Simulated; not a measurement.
# Ba2Sc2Os: one candidate structure

Where does Ba2Sc2Os go from the start given, Mn2ZnAs2 type (P-3m1, No. 164)?

Program: an electronic-structure code. Level of theory: DFT PBE, scalar-relativistic, plane waves, PAW. These are calculated values, not measurements.

## 1. The system as given

Symmetry: P-3m1, No. 164, trigonal system. The conventional cell has a = 4.742 Å, b = 4.742 Å, c = 7.603 Å, α = 90.00°, β = 90.00°, γ = 120.00°. Ba (site symmetry 3m) has 4 Sc at 2.93 to 3.03 Å and 3 Os at 3.26 Å as nearest neighbours. Around Sc (site symmetry 3m) lie 4 Ba at 2.93 to 3.03 Å. Os (site symmetry -3m) has 6 Ba at 3.26 Å as nearest neighbours.

As a file:

```cif
data_structure
_symmetry_space_group_name_H-M 'P-3m1'
_symmetry_Int_Tables_number 164
_cell_length_a 4.7422
_cell_length_b 4.7422
_cell_length_c 7.6033
_cell_angle_alpha 90.000
_cell_angle_beta 90.000
_cell_angle_gamma 120.000
_cell_volume 148.08
loop_
_atom_site_label
_atom_site_type_symbol
_atom_site_symmetry_multiplicity
_atom_site_Wyckoff_symbol
_atom_site_fract_x
_atom_site_fract_y
_atom_site_fract_z
_atom_site_occupancy
Ba1 Ba 2 d 0.33333 0.66667 0.76793 1
Sc1 Sc 2 d 0.33333 0.66667 0.36944 1
Os1 Os 1 a 0.00000 0.00000 0.00000 1
```

## 2. Quick check of gap, pressure and forces

Input file input.yaml:

```yaml
crystal:
  lattice:
    - [4.7422453844, 0.0, 0.0]
    - [-2.3711226922, 4.1069049739, 0.0]
    - [0.0, 0.0, 7.6033253257]
  atoms:
    - { symbol: Ba, position: [0.3333333333, 0.6666666667, 0.76793] }
    - { symbol: Ba, position: [0.6666666667, 0.3333333333, 0.23207] }
    - { symbol: Sc, position: [0.3333333333, 0.6666666667, 0.36944] }
    - { symbol: Sc, position: [0.6666666667, 0.3333333333, 0.63056] }
    - { symbol: Os, position: [0.0, 0.0, 0.0] }
basis:
  ecutwfc: 420
kpoints:
  mp_grid: { grid: [6, 6, 4] }
hamiltonian:
  xc: pbe
scf:
  occupations: { method: gaussian, width: 0.1 }
  lower_state_search: "off"
output:
  forces: true
  stress: true
  eigenvalues: true
```

The run is started by

```console
$ dft run input.yaml --threads 1 --pin off --max-ram 2560MiB --backend cpu --events-out ev --progress --plain --runs-dir out
```

The log of the run, shortened:

```text
[...]
SCF converged after 8 iterations
Free energy (F): -27547.824785 eV
[...]
E sigma→0 (E₀):  -27547.801373 eV
Entropy (-TS):   -0.046823 eV (-9.365 meV/atom)
Fermi energy:    10.129847 eV
[...]
--- Forces (eV/Å), atoms counted from 1 ---
  atom   1  Ba    -0.00000000     0.00000000     2.79790707
  atom   2  Ba     0.00000000    -0.00000000    -2.79790707
  atom   3  Sc    -0.00000000     0.00000000    -0.42097770
  atom   4  Sc     0.00000000    -0.00000000     0.42097770
  atom   5  Os     0.00000000     0.00000000     0.00000000
[...]
--- Stress (GPa, compression-positive) ---
        1.546819      -0.000000      -0.000000
        0.000000       1.546819       0.000000
       -0.000000       0.000000      -3.401260
  P = ⅓ Tr σ = -0.1025 GPa (-1.025 kbar)
--- Band table (eV; the first three rows and the last of 24) ---
[...]
```

Run time: 10 s. Hardware: 1 thread of Arm Neoverse V1, shared host; peak memory 0.44 GiB.

From the probe: pressure -0.1 GPa, largest force 2.80 eV/Å, gap on this mesh none (metal). Stress or forces are large, so a loose relaxation on a coarse mesh comes first.

## 3. Rough relaxation on the coarse mesh

input.yaml, as its differences from that of step 2:

```diff
@@ -14,3 +14,3 @@
 kpoints:
-  mp_grid: { grid: [6, 6, 4] }
+  mp_grid: { grid: [6, 6, 2] }
 hamiltonian:
@@ -24 +24,6 @@
   eigenvalues: true
+relax:
+  adjacent_minimum: "off"
+  f_tol: 0.04
+  max_steps: 70
+  cell: { stress_tol: 0.4 }
```

The run is started by

```console
$ dft run input.yaml --threads 1 --pin off --max-ram 2560MiB --backend cpu --events-out ev --progress --plain --runs-dir out
```

The log of the run:

```text
Warning: RAYON_NUM_THREADS=1 ignored (pool sized by the plan → 1); use --threads N
Engine: dft, aarch64-unknown-linux-gnu
Pseudopotentials: kind: paw
Pseudopotential: Ba, paw, valence charge 10, recommended cutoff 420 eV (normal), Ba.paw
Pseudopotential: Sc, paw, valence charge 11, recommended cutoff 420 eV (normal), Sc.paw
Pseudopotential: Os, paw, valence charge 16, recommended cutoff 420 eV (normal), Os.paw
Functional definition: PBE
  parameter kappa = 0.804
  parameter beta = 0.06672455060314922
  exchange = pbe_x(kappa = kappa, mu = beta*pi^2/3)
  correlation = pbe_c(beta = beta)
Crystal: 5 atoms, lattice volume = 148.082 Å³
Basis set: ecut = 420 eV, 2863 PW (Γ), exchange–correlation on 64×64×108 points (8 copies of the dense FFT grid, shifted against one another)
Bands: 35, of which v1, the nominal top of the filled ones, is band 29 counted from 1 (28 counted from 0)
Symmetry: 12 space group operations
Space group: P-3m1 (ITA 164), of the structure as read, at distance tolerance 5.3e-5 Å
k-points: 14 of 72
Non-local potential: Ba, projectors of the file, l = 0: 3, l = 1: 2, l = 2: 2, l = 3: 2
Non-local potential: Sc, projectors of the file, l = 0: 3, l = 1: 2, l = 2: 3, l = 3: 1
Non-local potential: Os, projectors of the file, l = 0: 3, l = 1: 2, l = 2: 2, l = 3: 1
PAW form: soft (Blöchl's): semilocal exchange-correlation on the pseudo side does not see the compensation charge
PAW one-centre angular grid: Ba, 194 points (default); XC on 64 Gauss nodes
PAW one-centre angular grid: Sc, 590 points (default); XC on 64 Gauss nodes
PAW one-centre angular grid: Os, 590 points (default); XC on 64 Gauss nodes
Initial density: superposition of atomic densities (neutral atoms: chi_scale 0, normalization atom), corrected by the library's trained network
Initial wavefunctions: pseudopotential atomic-orbital guess
Functional: x = pbe(κ = 0.804, μ = 0.2195149727645171), c = pbe(β = 0.06672455060314922)
SCF iter   1: F=—  HF=-27547.951272 eV  |F-HF|=—  |Δ(HF+E_count)|=         —  Δρ=1.59e-2  dr2=1.77e0  ethr=1.77e-3  ⟨swp⟩=6.1  Hψ=2031  notcnv=0
preconditioner: auto → Kerker (q_TF=auto, 2.334 Å⁻¹)  [metal: Δε(μ)=0.021 eV  Ē_g=6.483 eV  σ=0.100 eV  W_gap=0.12  n_scr=34 (ndim 8)  ℏωp=16.7 eV  f_vac=0.000  D(μ)=10.44/eV (n_scr^D=110)]
SCF iter   2: F=—  HF=-27547.883233 eV  |F-HF|=—  |Δ(HF+E_count)|=   6.80e-2  Δρ=6.96e-3  dr2=3.68e-1  ethr=1.77e-3  ⟨swp⟩=2.1  Hψ=652  notcnv=0  defer=3
SCF iter   3: F=—  HF=-27547.863983 eV  |F-HF|=—  |Δ(HF+E_count)|=   1.93e-2  Δρ=1.10e-3  dr2=4.61e-3  ethr=6.35e-4  ⟨swp⟩=1.9  Hψ=669  notcnv=0  defer=3
SCF iter   4: F=—  HF=-27547.863933 eV  |F-HF|=—  |Δ(HF+E_count)|=   4.94e-5  Δρ=4.45e-4  dr2=3.88e-4  ethr=7.94e-6  ⟨swp⟩=2.1  Hψ=817  notcnv=0  defer=3
SCF iter   5: F=—  HF=-27547.863899 eV  |F-HF|=—  |Δ(HF+E_count)|=   3.42e-5  Δρ=1.29e-4  dr2=6.66e-5  ethr=6.68e-7  ⟨swp⟩=2.0  Hψ=818  notcnv=0  defer=3
SCF iter   6: F=—  HF=-27547.863836 eV  |F-HF|=—  |Δ(HF+E_count)|=   6.30e-5  Δρ=4.72e-5  dr2=1.39e-5  ethr=1.15e-7  ⟨swp⟩=2.0  Hψ=654  notcnv=0  defer=3
SCF iter   7: F=—  HF=-27547.863835 eV  |F-HF|=—  |Δ(HF+E_count)|=   6.90e-7  Δρ=1.43e-5  dr2=4.65e-7  ethr=2.40e-8  ⟨swp⟩=2.1  Hψ=788  notcnv=0  defer=3
SCF iter   8: F=-27547.863835 eV  HF=-27547.863835 eV  |F-HF|=3.12e-8  |Δ(HF+E_count)|=   2.02e-8  Δρ=4.87e-6  dr2=5.48e-8  ethr=1.72e-10  ⟨swp⟩=8.7  Hψ=2456  notcnv=0
SCF 1 converged in 8 iterations: F = -27547.863835 eV  dr2 = 5.48e-8
relax step   1: F+E_penalty+E_count = -27547.86383537 eV  Δ(F+E_penalty+E_count) = +0.000e0 eV  max|allowed force component| = 2.812e0 eV/Å  Δτ_max = 0.0000 Å  P = -0.326 GPa  Ω = 148.082 Å³  (8 SCF iters, dr2 threshold 1.00e-7 eV, accepted)
Crystal: 5 atoms, lattice volume = 147.250 Å³
Initial density: handed on by an earlier stage of this run
Initial wavefunctions: those handed on with the density
SCF iter   1: F=—  HF=-27549.736916 eV  |F-HF|=—  |Δ(HF+E_count)|=         —  Δρ=3.60e-2  dr2=1.19e1  ethr=3.10e-3  ⟨swp⟩=8.2  Hψ=2187  notcnv=0
preconditioner: auto → Kerker (q_TF=auto, 2.336 Å⁻¹)  [metal: Δε(μ)=0.017 eV  Ē_g=7.036 eV  σ=0.100 eV  W_gap=0.09  n_scr=34 (ndim 8)  ℏωp=16.8 eV  f_vac=0.000  D(μ)=10.43/eV (n_scr^D=110)]
SCF iter   2: F=—  HF=-27549.033359 eV  |F-HF|=—  |Δ(HF+E_count)|=   7.04e-1  Δρ=1.24e-2  dr2=2.04e0  ethr=3.10e-3  ⟨swp⟩=3.0  Hψ=737  notcnv=0  defer=7
SCF iter   3: F=—  HF=-27548.878153 eV  |F-HF|=—  |Δ(HF+E_count)|=   1.55e-1  Δρ=5.60e-3  dr2=8.29e-2  ethr=3.10e-3  ⟨swp⟩=2.3  Hψ=599  notcnv=0  defer=6
SCF iter   4: F=—  HF=-27548.870571 eV  |F-HF|=—  |Δ(HF+E_count)|=   7.58e-3  Δρ=3.23e-3  dr2=7.64e-2  ethr=1.43e-4  ⟨swp⟩=2.2  Hψ=1028  notcnv=0  defer=4
SCF iter   5: F=—  HF=-27548.866421 eV  |F-HF|=—  |Δ(HF+E_count)|=   4.15e-3  Δρ=6.06e-4  dr2=1.75e-3  ethr=1.32e-4  ⟨swp⟩=1.4  Hψ=522  notcnv=0  defer=4
SCF iter   6: F=—  HF=-27548.866143 eV  |F-HF|=—  |Δ(HF+E_count)|=   2.77e-4  Δρ=3.07e-4  dr2=3.15e-4  ethr=3.02e-6  ⟨swp⟩=2.1  Hψ=838  notcnv=0  defer=5
SCF iter   7: F=—  HF=-27548.866053 eV  |F-HF|=—  |Δ(HF+E_count)|=   9.02e-5  Δρ=9.88e-5  dr2=3.89e-5  ethr=5.42e-7  ⟨swp⟩=2.0  Hψ=694  notcnv=0  defer=5
SCF iter   8: F=—  HF=-27548.866050 eV  |F-HF|=—  |Δ(HF+E_count)|=   2.78e-6  Δρ=3.23e-5  dr2=4.54e-6  ethr=6.71e-8  ⟨swp⟩=2.0  Hψ=727  notcnv=0  defer=5
SCF iter   9: F=-27548.866050 eV  HF=-27548.866050 eV  |F-HF|=1.74e-8  |Δ(HF+E_count)|=   3.37e-8  Δρ=8.63e-6  dr2=1.07e-7  ethr=8.62e-10  ⟨swp⟩=7.9  Hψ=2632  notcnv=0
SCF 2 converged in 9 iterations: F = -27548.866050 eV  dr2 = 1.07e-7
relax step   2: F+E_penalty+E_count = -27548.86605005 eV  Δ(F+E_penalty+E_count) = -1.002e0 eV  max|allowed force component| = 1.982e0 eV/Å  Δτ_max = 0.1980 Å  P = +0.025 GPa  Ω = 147.250 Å³  energy of the carried Pulay correction = +7.320e-5 eV  (9 SCF iters, dr2 threshold 5.00e-7 eV, accepted)
Crystal: 5 atoms, lattice volume = 147.290 Å³
Basis set: ecut = 420 eV, 2851 PW (Γ), exchange–correlation on 64×64×108 points (8 copies of the dense FFT grid, shifted against one another)
SCF iter   1: F=—  HF=-27550.270476 eV  |F-HF|=—  |Δ(HF+E_count)|=         —  Δρ=3.23e-2  dr2=9.66e0  ethr=3.10e-3  ⟨swp⟩=8.6  Hψ=2100  notcnv=0
preconditioner: auto → Kerker (q_TF=auto, 2.336 Å⁻¹)  [metal: Δε(μ)=0.044 eV  Ē_g=6.997 eV  σ=0.100 eV  W_gap=0.24  n_scr=34 (ndim 8)  ℏωp=16.8 eV  f_vac=0.000  D(μ)=7.19/eV (n_scr^D=66)]
SCF iter   2: F=—  HF=-27549.661525 eV  |F-HF|=—  |Δ(HF+E_count)|=   6.09e-1  Δρ=1.14e-2  dr2=1.82e0  ethr=3.10e-3  ⟨swp⟩=3.0  Hψ=725  notcnv=0  defer=5
SCF iter   3: F=—  HF=-27549.509631 eV  |F-HF|=—  |Δ(HF+E_count)|=   1.52e-1  Δρ=5.14e-3  dr2=7.17e-2  ethr=3.10e-3  ⟨swp⟩=2.3  Hψ=604  notcnv=0  defer=5
SCF iter   4: F=—  HF=-27549.501151 eV  |F-HF|=—  |Δ(HF+E_count)|=   8.48e-3  Δρ=2.81e-3  dr2=5.64e-2  ethr=1.24e-4  ⟨swp⟩=2.5  Hψ=1063  notcnv=0  defer=3
SCF iter   5: F=—  HF=-27549.497663 eV  |F-HF|=—  |Δ(HF+E_count)|=   3.49e-3  Δρ=5.39e-4  dr2=1.02e-3  ethr=9.72e-5  ⟨swp⟩=1.7  Hψ=527  notcnv=0  defer=3
SCF iter   6: F=—  HF=-27549.497486 eV  |F-HF|=—  |Δ(HF+E_count)|=   1.76e-4  Δρ=1.76e-4  dr2=1.27e-4  ethr=1.75e-6  ⟨swp⟩=2.1  Hψ=899  notcnv=0  defer=3
SCF iter   7: F=—  HF=-27549.497474 eV  |F-HF|=—  |Δ(HF+E_count)|=   1.21e-5  Δρ=6.55e-5  dr2=2.17e-5  ethr=2.20e-7  ⟨swp⟩=2.0  Hψ=716  notcnv=0  defer=3
SCF iter   8: F=—  HF=-27549.497474 eV  |F-HF|=—  |Δ(HF+E_count)|=   7.96e-7  Δρ=2.03e-5  dr2=1.56e-6  ethr=3.73e-8  ⟨swp⟩=2.1  Hψ=783  notcnv=0  defer=3
SCF iter   9: F=-27549.497474 eV  HF=-27549.497474 eV  |F-HF|=2.28e-8  |Δ(HF+E_count)|=   1.47e-8  Δρ=5.46e-6  dr2=6.55e-8  ethr=8.62e-10  ⟨swp⟩=8.9  Hψ=2451  notcnv=0
SCF 3 converged in 9 iterations: F = -27549.497474 eV  dr2 = 6.55e-8
relax step   3: F+E_penalty+E_count = -27549.49747354 eV  Δ(F+E_penalty+E_count) = -6.314e-1 eV  max|allowed force component| = 1.121e0 eV/Å  Δτ_max = 0.1909 Å  P = +0.407 GPa  Ω = 147.290 Å³  energy of the carried Pulay correction = +6.969e-5 eV  (9 SCF iters, dr2 threshold 5.00e-7 eV, accepted)
[... 14 lines left out ...]
relax step   4: F+E_penalty+E_count = -27549.76735667 eV  Δ(F+E_penalty+E_count) = -2.699e-1 eV  max|allowed force component| = 1.367e-1 eV/Å  Δτ_max = 0.1954 Å  P = +0.915 GPa  Ω = 149.252 Å³  energy of the carried Pulay correction = -1.023e-4 eV  (10 SCF iters, dr2 threshold 5.00e-7 eV, accepted)
[... 12 lines left out ...]
relax step   5: F+E_penalty+E_count = -27549.78602413 eV  Δ(F+E_penalty+E_count) = -1.867e-2 eV  max|allowed force component| = 8.168e-2 eV/Å  Δτ_max = 0.0350 Å  P = +0.138 GPa  Ω = 153.396 Å³  energy of the carried Pulay correction = -4.582e-4 eV  (7 SCF iters, dr2 threshold 5.00e-7 eV, accepted)
[... 11 lines left out ...]
relax step   6: F+E_penalty+E_count = -27549.78894227 eV  Δ(F+E_penalty+E_count) = -2.918e-3 eV  max|allowed force component| = 4.637e-2 eV/Å  Δτ_max = 0.0152 Å  P = +0.081 GPa  Ω = 154.253 Å³  energy of the carried Pulay correction = -5.306e-4 eV  (6 SCF iters, dr2 threshold 4.17e-7 eV, accepted)
[... 10 lines left out ...]
relax step   7: F+E_penalty+E_count = -27549.79044762 eV  Δ(F+E_penalty+E_count) = -1.505e-3 eV  max|allowed force component| = 6.688e-3 eV/Å  Δτ_max = 0.0202 Å  P = +0.034 GPa  Ω = 155.156 Å³  energy of the carried Pulay correction = -6.064e-4 eV  (6 SCF iters, dr2 threshold 1.34e-7 eV, accepted)
Basis set: ecut = 420 eV, 2995 PW (Γ), exchange–correlation on 72×72×108 points (8 copies of the dense FFT grid, shifted against one another)
Initial wavefunctions: pseudopotential atomic-orbital guess (no wavefunctions were taken with the density)
iter 1 solved again at ethr=1.30e-6 eV; its pass at ethr=3.10e-3 eV (dr2=7.56e-4 eV) is discarded
SCF iter   1: F=—  HF=-27549.790827 eV  |F-HF|=—  |Δ(HF+E_count)|=         —  Δρ=1.55e-4  dr2=1.41e-6  ethr=1.30e-6  ⟨swp⟩=3.0  Hψ=3389  notcnv=0
eigensolver tolerance schedule: the retry pair's looser diagonalisation over-reported the residual by 534.30 of it (diagonalisation noise at 0.29 of the residual, at the tolerance the schedule requests for it); recorded, not acted on — ethr = c·dr2/N_el stays at c = 1.0e-1
preconditioner: auto → Kerker (q_TF=auto, 2.316 Å⁻¹)  [metal: Δε(μ)=0.038 eV  Ē_g=6.414 eV  σ=0.100 eV  W_gap=0.21  n_scr=34 (ndim 8)  ℏωp=16.3 eV  f_vac=0.000  D(μ)=7.53/eV (n_scr^D=66)]
SCF iter   2: F=—  HF=-27549.790968 eV  |F-HF|=—  |Δ(HF+E_count)|=   1.41e-4  Δρ=7.84e-5  dr2=3.91e-7  ethr=2.44e-9  ⟨swp⟩=2.5  Hψ=978  notcnv=0
SCF iter   3: F=—  HF=-27549.791023 eV  |F-HF|=—  |Δ(HF+E_count)|=   5.51e-5  Δρ=5.22e-6  dr2=4.12e-8  ethr=6.74e-10  ⟨swp⟩=2.1  Hψ=747  notcnv=0
SCF iter   4: F=—  HF=-27549.791023 eV  |F-HF|=—  |Δ(HF+E_count)|=   1.13e-7  Δρ=1.46e-6  dr2=8.20e-9  ethr=7.11e-11  ⟨swp⟩=2.0  Hψ=834  notcnv=0
iter 5 did not close the SCF: its close was put off for the readings that it lacked (scf_convergence_deferred on its scf_iter line)
SCF iter   5: F=-27549.791023 eV  HF=-27549.791023 eV  |F-HF|=3.93e-10  |Δ(HF+E_count)|=  5.64e-10  Δρ=7.78e-7  dr2=2.61e-9  ethr=1.41e-11  ⟨swp⟩=1.9  Hψ=585  notcnv=0
SCF iter   6: F=-27549.791023 eV  HF=-27549.791023 eV  |F-HF|=1.64e-10  |Δ(HF+E_count)|=  9.79e-10  Δρ=2.47e-7  dr2=2.49e-10  ethr=4.50e-12  ⟨swp⟩=3.1  Hψ=1697  notcnv=0
SCF 8 converged in 6 iterations: F = -27549.791023 eV  dr2 = 2.49e-10
relax step   8: F+E_penalty+E_count = -27549.79102303 eV  Δ(F+E_penalty+E_count) = -5.754e-4 eV  max|allowed force component| = 6.731e-3 eV/Å  Δτ_max = 0.0000 Å  P = +0.032 GPa  Ω = 155.156 Å³  stress off target by 1.58e-1 GPa  SCF on the basis re-selected at this cell (its energy is not comparable with the rows above)  (6 SCF iters)
basis re-selected at this cell: Δ(F+E_penalty+E_count) = -5.754e-4 eV, ΔP = -0.001 GPa vs the last step (what re-selecting the basis moved, of the pressure what is left beyond the Pulay correction that the steps carried, after the strain that the cell walked since its last selection, with what the two solves' SCF thresholds leave and, on support functions, any second-order correction that the steps lacked; it is no measure of the basis error at this ecutwfc). The dense FFT grid was sized anew with the basis: this SCF ran on 36×36×54 points, the steps before it on 32×32×54, so part of this shift can come from that change (see relax.cell in the input reference). This SCF's stress stands 1.58e-1 GPa from its target on what of the cell is left free (relax.cell.stress_tol is 4.00e-1 GPa) and its largest allowed force component is 6.73e-3 eV/Å (relax.f_tol is 4.00e-2 eV/Å): within both
SCF converged after 6 iterations
Free energy (F): -27549.791023 eV
Harris-Foulkes:  -27549.791023 eV  (|F-HF|=1.64e-10)
Internal energy: -27549.753384 eV  (E = F + TS)
E sigma→0 (E₀):  -27549.772204 eV
Entropy (-TS):   -0.037639 eV (-7.528 meV/atom)
Fermi energy:    9.708654 eV
--- Per-component energies (eV) ---
  E_band       = -701.948176
  E_kinetic    = 1425.041897
  E_local      = -4515.372498  (includes V_loc(G=0)·N_el)
  E_nonlocal   = 285.212904
  E_hartree    = 1714.990050
  E_xc         = -809.443156
  E_vxc        = -811.384985  (∫ρ·V_xc dr)
  E_paw        = -21376.432357  (= ΣΔE_a)
  E_vpaw       = -515.425582  (= ΣTr[D̂ρ^β])
  E_aug_tail   = -0.000048  (compensation charges beyond the density's cutoff)
  E_ewald      = -4273.750177
  E_smearing   = -0.037639  (= −TS)
  E_closure    = 0.000000  (closes the sum)
  Σ components = -27549.791023   (vs F -27549.791023, Δ=0.00e0)
--- Forces (eV/Å), atoms counted from 1 ---
  atom   1  Ba     0.00000000    -0.00000000    -0.00447676
  atom   2  Ba     0.00000000     0.00000000     0.00447676
  atom   3  Sc     0.00000000     0.00000000     0.00673070
  atom   4  Sc     0.00000000    -0.00000000    -0.00673070
  atom   5  Os     0.00000000     0.00000000     0.00000000
  max |Σ_I F_I| component: 4.63e-18 eV/Å
--- Stress (GPa, compression-positive) ---
       -0.030160      -0.000000       0.000000
       -0.000000      -0.030160       0.000000
        0.000000       0.000000       0.157677
  P = ⅓ Tr σ = 0.0325 GPa (0.325 kbar)
--- Band table (eV; the first three rows and the last of 14) ---
  k-point 0: bands = ["-74.9169", "-40.7565", "-40.7475", "-34.4180", "-34.4180", "-34.3645", "-19.4089", "-19.4089", "-19.3788", "-19.3788", "-19.3444", "-19.3060", "-17.4389", "-17.1611", "-3.2456", "-3.0874", "-3.0874", "-2.4773", "-2.4773", "-2.4609", "5.9160", "7.8905", "7.8905", "8.4794", "8.6728", "9.0423", "9.0423", "9.2134", "9.5162", "9.5162", "9.5312", "10.1638", "10.1638", "10.2140", "10.2140"]
  k-point 1: bands = ["-74.9169", "-40.7565", "-40.7475", "-34.4180", "-34.4180", "-34.3646", "-19.4088", "-19.4088", "-19.3789", "-19.3789", "-19.3410", "-19.3106", "-17.4323", "-17.1658", "-3.2316", "-3.0894", "-3.0894", "-2.5009", "-2.4753", "-2.4753", "6.6280", "7.1844", "7.9463", "7.9463", "8.9849", "8.9849", "9.0355", "9.2418", "9.4378", "9.4378", "10.0195", "10.1809", "10.1809", "10.2822", "10.2822"]
  k-point 2: bands = ["-74.9169", "-40.7559", "-40.7480", "-34.4183", "-34.4180", "-34.3645", "-19.4122", "-19.4101", "-19.3846", "-19.3781", "-19.3393", "-19.3051", "-17.4161", "-17.1754", "-3.2741", "-3.1574", "-3.0933", "-2.5136", "-2.4849", "-2.4038", "6.3116", "7.7963", "8.0288", "8.2625", "8.3637", "8.8983", "8.9822", "9.1704", "9.6723", "9.6765", "10.0815", "10.2546", "10.2973", "10.4981", "10.5552"]
  k-point 13: bands = ["-74.9169", "-40.7519", "-40.7519", "-34.4189", "-34.4189", "-34.3643", "-19.4168", "-19.4122", "-19.4122", "-19.3758", "-19.3126", "-19.3126", "-17.2798", "-17.2798", "-3.4027", "-3.3005", "-3.3005", "-2.4491", "-2.3896", "-2.3896", "8.0635", "8.0992", "8.0992", "8.4505", "8.7615", "8.7615", "8.9976", "8.9976", "9.0549", "9.9366", "10.4069", "10.4069", "10.6362", "10.6362", "11.0736"]
--- Relaxed structure (7 steps of the walk, 7 accepted, 1 SCFs on fresh bases) ---
  F+E_penalty+E_count = -27549.79102303 eV   max|allowed force component| = 6.731e-3 eV/Å   (the final SCF, on the basis selected at the relaxed cell)
  cell:  # Å, volume = 155.1557 Å³
    - [4.868760694577326, 0.0, 2.589494644951495e-34]
    - [-2.434380347288663, 4.216470446451135, 6.598229704227708e-33]
    - [4.15178225053893e-34, 1.245534675161679e-32, 7.557883242484195]
  atoms:
    - { symbol: Ba, position: [0.3333333333333333, 0.6666666666666666, 0.8516877997806471] }
    - { symbol: Ba, position: [0.6666666666666666, 0.3333333333333333, 0.1483122002193531] }
    - { symbol: Sc, position: [0.3333333333333333, 0.6666666666666666, 0.35507262246425647] }
    - { symbol: Sc, position: [0.6666666666666666, 0.3333333333333333, 0.6449273775357438] }
    - { symbol: Os, position: [2.867501100277185e-35, -1.7820070917658682e-34, -9.126130484582941e-20] }
```

It took 55 s on 1 thread of Arm Neoverse V1, shared host; peak memory 0.41 GiB.

Step by step:

| step | energy from step 1 (eV/cell) | largest force component (eV/Å) | pressure (GPa) | volume (Å³) |
| --- | --- | --- | --- | --- |
| 1 | 0.0000 | 2.8124 | -0.33 | 148.08 |
| 2 | -1.0022 | 1.9822 | 0.02 | 147.25 |
| 3 | -1.6336 | 1.1212 | 0.41 | 147.29 |
| 4 | -1.9035 | 0.1367 | 0.92 | 149.25 |
| 5 | -1.9222 | 0.0817 | 0.14 | 153.40 |
| 6 | -1.9251 | 0.0464 | 0.08 | 154.25 |
| 7 | -1.9266 | 0.0067 | 0.03 | 155.16 |
| 8 | -1.9272 | 0.0067 | 0.03 | 155.16 |

Step 1 is the start. Step 8 repeats the geometry before it on a plane-wave basis chosen anew for that cell, so its energy need not be comparable with the rows above.

|  | before | after | change |
| --- | --- | --- | --- |
| a (Å) | 4.742 | 4.869 | +2.7 % |
| b (Å) | 4.742 | 4.869 | +2.7 % |
| c (Å) | 7.603 | 7.558 | -0.6 % |
| volume (Å³/atom) | 29.62 | 31.03 | +4.8 % |
| shortest distance (Å) | 2.930 | 3.026 | +3.3 % |
| space group (0.01 Å) | P-3m1 | P-3m1 | same |

Forces and stress were held to the start's 12 operations: a distortion of lower symmetry was not tested.

(Continued in part 2 of 2.)
